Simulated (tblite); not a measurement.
# C5H9AlO: the cost of one run

Computed with tblite 0.8.0 and PySCF 2.14.0, with density-fitted response routines of our own, on a single molecule in the gas phase. Atoms are numbered from 0 throughout.

## (1) Starting geometry

16 atoms, charge 0, multiplicity 1; geometry from: force field or distance geometry start.

Bonds of the start (Å): C0–C1 1.21, C1–C2 1.48, C2–C3 1.50, C3–C4 1.52, C3–O5 1.37, O5–Al6 1.82, C0–H7 1.06, C2–H8 1.09, C2–H9 1.12, C3–H10 1.10, C4–H11 1.10, C4–H12 1.11, C4–H13 1.11, Al6–H14 1.60, Al6–H15 1.63.

## (2) Relaxing the molecule with GFN2-xTB

The job: settings as JSON, then the geometry in Å.

```
{"job": {"kind": "relax", "xc": "GFN2-xTB", "basis": "xTB"}, "charge": 0, "multiplicity": 1}
C     -1.761600    -1.923300    -1.587500
C     -1.568100    -0.952000    -0.900800
C     -1.293100     0.210300    -0.021300
C      0.124700     0.216900     0.471200
C      1.091600     0.254400    -0.702800
O      0.388400     1.339200     1.209700
Al     1.089600     1.037300     2.860900
H     -1.932100    -2.779100    -2.193500
H     -1.961100     0.167700     0.840900
H     -1.418500     1.138800    -0.626000
H      0.389200    -0.683300     1.051700
H      1.444000     1.290500    -0.798000
H      1.932300    -0.440200    -0.504800
H      0.596600    -0.044600    -1.646800
H      2.642900     1.120200     3.234500
H      0.227600     0.056100     3.836300
```

Started as:

```console
$ OMP_NUM_THREADS=1 python probes_run.py task.json out
```

This one command runs all jobs of the session in turn.

Q: Estimate the wall time of this first job on 1 thread of Arm Neoverse N1, shared host.

About 1.2 s.
